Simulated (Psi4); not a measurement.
# C2H7NSi (SMILES C=C[SiH2]N): HF/6-311++G(3df,3pd) (density fitting, sweep point 9)

What is the energy change on altering one bond length of C2H7NSi at HF/6-311++G(3df,3pd) (density fitting, sweep point 9)? 

The results are computed with Psi4 1.11.

## Step 1: The system as given

C2H7NSi: 11 atoms, total charge 0, spin state singlet. As SMILES, `C=C[SiH2]N`. The coordinates come from a PBE0-D4/def2-TZVP relaxation. This is one conformer, not always the lowest.

Bond lengths: C1–C2 1.330 Å, C2–Si3 1.865 Å, Si3–N4 1.715 Å, C1–H5 1.087 Å, C1–H6 1.087 Å, C2–H7 1.091 Å, Si3–H8 1.488 Å, Si3–H9 1.488 Å, N4–H10 1.006 Å, N4–H11 1.006 Å. Some angles: C1–C2–Si3 123.1°, C2–Si3–N4 114.9°, C1–C2–H7 118.1°, Si3–C2–H7 118.8°, C2–C1–H5 122.6°, C2–C1–H6 121.2°, C2–Si3–H8 108.4°, C2–Si3–H9 108.4°, N4–Si3–H8 107.9°, N4–Si3–H9 108.0°.

## Step 2: A single-point energy at HF/6-311++G(3df,3pd) (density fitting, sweep point 9)

calc.in

```
memory 1600 MB

molecule system {
  C     -0.676100     1.337000    -0.945000
  C      0.089300     1.208600     0.135100
  Si     0.596500    -0.444500     0.832600
  N      0.002900    -1.803700    -0.028600
  H     -0.967100     2.304600    -1.344700
  H     -1.046800     0.465600    -1.479100
  H      0.433000     2.116700     0.631600
  H      0.099500    -0.536600     2.232600
  H      2.083200    -0.516700     0.836000
  H      0.404900    -2.086000    -0.906300
  H     -0.953800    -2.102100     0.056300
  symmetry c1
}

set basis 6-311++G(3df,3pd)
set puream true
set scf_type df

energy_value, wavefunction = energy('hf', return_wfn=True)
```

On the command line:

```console
$ psi4 calc.in calc.out -n 1
```

calc.out, cut to the lines that bear on the results:

```text
[...]
  Running in c1 symmetry.
[...]
  Nuclear repulsion =  159.293227869650366
[...]
  Multiplicity = 1
[...]
  Nalpha       = 20
  Nbeta        = 20
[...]
    Number of basis functions: 290
[...]
   @DF-RHF iter   1:  -423.06564713590808   -7.76947e-01   2.12623e-03 ADIIS/DIIS
[...]
   @DF-RHF iter   7:  -423.26374996229447   -7.23244e-07   6.77608e-07 DIIS
[...]
    Orbital Energies [Eh]
    ---------------------
    Doubly Occupied:
       1A    -68.771930     2A    -15.532718     3A    -11.234558
       4A    -11.212627     5A     -6.115434     6A     -4.223175
       7A     -4.223087     8A     -4.222425     9A     -1.136029
      10A     -1.032263    11A     -0.791755    12A     -0.701061
      13A     -0.660299    14A     -0.625942    15A     -0.578095
      16A     -0.526415    17A     -0.475770    18A     -0.464863
      19A     -0.398740    20A     -0.374470
[...]
  @DF-RHF Final Energy:  -423.26374996229447
   => Energetics <=
    Nuclear Repulsion Energy =            159.2932278696503658
    One-Electron Energy =                -898.5108679034457282
    Two-Electron Energy =                 315.9538900715008367
    Total Energy =                       -423.2637499622944688
[...]
 Multipole Moments:
 ------------------------------------------------------------------------------------
     Multipole            Electronic (a.u.)      Nuclear  (a.u.)        Total (a.u.)
 ------------------------------------------------------------------------------------
 L = 1.  Multiply by 2.5417464519 to convert [e a0] to [Debye]
 Dipole X            :          0.4853915           -0.8151362           -0.3297447
 Dipole Y            :         -0.3342326            0.3393272            0.0050946
 Dipole Z            :          0.6800076           -1.1465533           -0.4665457
 Magnitude           :                                                    0.5713339
[...]
```

Run time: 5.7 s. Hardware: 1 thread of Intel Xeon 6975P-C (Granite Rapids), shared host; peak memory 0.88 GiB.

## Step 3: The distorted shape

job.inp

```
memory 1600 MB

molecule {
  0 1
  C     -0.484756     1.396681    -0.961980
  C      0.280644     1.268281     0.118120
  Si     0.787844    -0.384819     0.815620
  N      0.194244    -1.744019    -0.045580
  H     -0.775756     2.364281    -1.361680
  H     -0.855456     0.525281    -1.496080
  H      0.624344     2.176381     0.614620
  H      0.290844    -0.476919     2.215620
  H      2.274544    -0.457019     0.819020
  H      0.596244    -2.026319    -0.923280
  H     -0.953800    -2.102100     0.056300
  symmetry c1
}

set basis 6-311++G(3df,3pd)
set reference rhf
set puream true
set scf_type df

e_tot = energy("scf")
print_variables()
```

On the command line:

```console
$ psi4 -i job.inp -o job.out -n 1
```

job.out, cut to the lines that bear on the results:

```text
[...]
  Running in c1 symmetry.
[...]
  Nuclear repulsion =  158.382919191674944
[...]
  Multiplicity = 1
[...]
  Nalpha       = 20
  Nbeta        = 20
[...]
    Number of basis functions: 290
[...]
   @DF-RHF iter   1:  -423.03222781138572   -8.55181e-01   2.10980e-03 DIIS/ADIIS
[...]
   @DF-RHF iter   8:  -423.23547402588696   -1.54585e-07   5.36831e-07 DIIS
[...]
    Orbital Energies [Eh]
    ---------------------
    Doubly Occupied:
       1A    -68.772048     2A    -15.550465     3A    -11.233937
       4A    -11.211872     5A     -6.115433     6A     -4.223179
       7A     -4.223061     8A     -4.222424     9A     -1.110055
      10A     -1.031053    11A     -0.790412    12A     -0.696911
      13A     -0.627228    14A     -0.617889    15A     -0.572010
      16A     -0.521597    17A     -0.473070    18A     -0.463676
      19A     -0.396700    20A     -0.373839
[...]
  @DF-RHF Final Energy:  -423.23547402588696
   => Energetics <=
    Nuclear Repulsion Energy =            158.3829191916749437
    One-Electron Energy =                -896.7832866178439417
    Two-Electron Energy =                 315.1648934002819828
    Total Energy =                       -423.2354740258869583
[...]
 Multipole Moments:
 ------------------------------------------------------------------------------------
     Multipole            Electronic (a.u.)      Nuclear  (a.u.)        Total (a.u.)
 ------------------------------------------------------------------------------------
 L = 1.  Multiply by 2.5417464519 to convert [e a0] to [Debye]
 Dipole X            :          0.6105265           -0.9771384           -0.3666119
 Dipole Y            :         -0.3032752            0.2887981           -0.0144772
 Dipole Z            :          0.6734185           -1.1321771           -0.4587586
 Magnitude           :                                                    0.5874295
[...]
```

Wall time 6 s (1 thread of Intel Xeon 6975P-C (Granite Rapids), shared host); peak memory 0.88 GiB.

## Step 4: Outcome

At HF/6-311++G(3df,3pd) (density fitting, sweep point 9):

```
                                                          quantity          value
                                         first shape: total energy  -423.26375 Eh
                                        first shape: dipole moment         1.45 D
                                          first shape: HOMO energy      -10.19 eV
                                          first shape: LUMO energy        1.10 eV
                                        first shape: HOMO–LUMO gap       11.29 eV
                                     distorted shape: total energy  -423.23547 Eh
                                    distorted shape: dipole moment         1.49 D
                                      distorted shape: HOMO energy      -10.17 eV
                                      distorted shape: LUMO energy        1.08 eV
                                    distorted shape: HOMO–LUMO gap       11.26 eV
energy change with the N4–H11 bond stretched from 1.006 to 1.207 Å       0.769 eV
```

What this shows: With the N4–H11 bond stretched from 1.006 to 1.207 Å the energy rises by 0.77 eV (17.7 kcal/mol). The first shape isn't relaxed at this level, so the change isn't measured from a minimum.
